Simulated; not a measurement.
**Ho(OMe)3 (C₃H₉HoO₃): the relaxed shape and its frontier levels**

What does Ho(OMe)3 (C₃H₉HoO₃) look like as a quintet, and where do its frontier electrons sit?

Method: UKS PBE0-D4/def2-TZVP; program: unnamed code, Gaussian basis.

Plan: relaxation at r2SCAN-D4/def2-SVP; a search for the lowest solution at PBE-D4/def2-SVP; a single point at PBE0-D4/def2-TZVP.

3 further runs of the same task are left out: 2 that didn't finish, 1 set aside as unsound or not needed. Runs told in other sessions of the task aren't counted.

## (1) Where the work starts

16 atoms, charge 0, spin multiplicity 5.

Atoms are counted from 1 here; the program's logs count them from 0.

Angles: O2–Ho1–C3 27.6°, O2–Ho1–O7 110.8°, O2–Ho1–C8 130.4°, O2–Ho1–O12 109.4°, O2–Ho1–C13 85.9°, C3–Ho1–O7 83.6°, C3–Ho1–C8 102.9°, C3–Ho1–O12 114.2°, C3–Ho1–C13 85.1°, O7–Ho1–C8 24.3°, O7–Ho1–O12 105.1°, O7–Ho1–C13 98.3°, C8–Ho1–O12 83.8°, C8–Ho1–C13 85.4°, O12–Ho1–C13 29.5°, Ho1–O2–C3 111.3°, Ho1–C3–O2 41.0°, Ho1–C3–H4 101.4° and more.

Ho takes a core potential in the def2 sets. No spin-orbit coupling is included.

The start is a GFN2-xTB geometry.

## (2) Optimising with r2SCAN-D4/def2-SVP

in.yaml

```yaml
crystal:
  periodic: [false, false, false]
  atoms:
    - {symbol: Ho, position_ang: [0.551680, -0.605330, -1.222030]}
    - {symbol: O, position_ang: [2.051860, -0.962570, 0.025750]}
    - {symbol: C, position_ang: [2.267540, 0.120180, 0.886670]}
    - {symbol: H, position_ang: [2.886790, 0.900410, 0.406790]}
    - {symbol: H, position_ang: [2.801420, -0.234890, 1.780600]}
    - {symbol: H, position_ang: [1.301960, 0.575140, 1.221020]}
    - {symbol: O, position_ang: [-0.006250, 1.288780, -1.125370]}
    - {symbol: C, position_ang: [-1.349800, 1.643790, -1.326850]}
    - {symbol: H, position_ang: [-1.524340, 1.965840, -2.367450]}
    - {symbol: H, position_ang: [-1.601700, 2.487360, -0.667270]}
    - {symbol: H, position_ang: [-2.029030, 0.799300, -1.087920]}
    - {symbol: O, position_ang: [-1.034960, -1.638940, -0.656150]}
    - {symbol: C, position_ang: [-1.062650, -1.593280, 0.742690]}
    - {symbol: H, position_ang: [-0.261900, -2.224870, 1.179100]}
    - {symbol: H, position_ang: [-2.031790, -1.978690, 1.091940]}
    - {symbol: H, position_ang: [-0.958830, -0.542230, 1.118470]}
basis:
  gaussian: {orbitals: def2-SVP}
magnetization: {spin_polarized: true, initial_magnetization: 4}
hamiltonian: {xc: r2scan, dispersion: d4}
scf: {lower_state_search: "off"}
output: {orbitals: {seedname: orbitals}}
relax: {f_tol: 0.03, max_steps: 70}
```

Command:

```sh
> dft run in.yaml --threads 4 --pin off --events-out ev --progress --plain --max-ram 6963MiB
```

The runs that follow: Searching for the lowest solution, PBE-D4/def2-SVP; Single point, PBE0-D4/def2-TZVP.

**Question.** What will the summary of the whole plan be? Wanted: point group; near neighbours of the metal; HOMO, LUMO at PBE0-D4/def2-TZVP; ⟨S²⟩; charge on the metal; spin on the metal; dipole at r2SCAN-D4/def2-SVP.

As calculated:

| quantity | value |
| --- | --- |
| point group | C1 |
| near neighbours of the metal | O 2.01, O 2.01, O 2.01 Å |
| HOMO, LUMO at PBE0-D4/def2-TZVP (over both spins) | -6.98, -1.49 eV |
| ⟨S²⟩ | 6.005 |
| charge on the metal (Mulliken, PBE0-D4/def2-TZVP) | +1.44 e |
| spin on the metal (Mulliken) | 3.99 |
| dipole at r2SCAN-D4/def2-SVP | 1.86 D |

In words: The molecule keeps its bonding pattern by the stored test; the atoms moved 1.23 Å (rms), and the angle Ho1–O12–C13 went from 107° to 174°. Of 4 unpaired electrons, 3.99 sit on the metal by Mulliken's count. No usable vibrations, so a minimum isn't proven. The alpha HOMO lies nearest to O2, O7, O12 about 24 % each and the alpha LUMO to Ho1 65 %; O2, O7, O12 about 9 % each. Whether this spin is the lowest isn't tested here. The point group is read from a loosely relaxed geometry; soft torsions can leave it below the true symmetry.

Cost: 3 of the runs behind this (inputs of 16 atoms) took 1.9 to 34 min of wall time each, on 4 threads of Intel Xeon at 2.5 GHz. Among them: PBE0-D4/def2-TZVP single point, 7 min; r2SCAN-D4/def2-SVP relaxation, 34 min. This isn't a like-for-like benchmark. The hosts were shared, so the times are rough. The program was a development build.
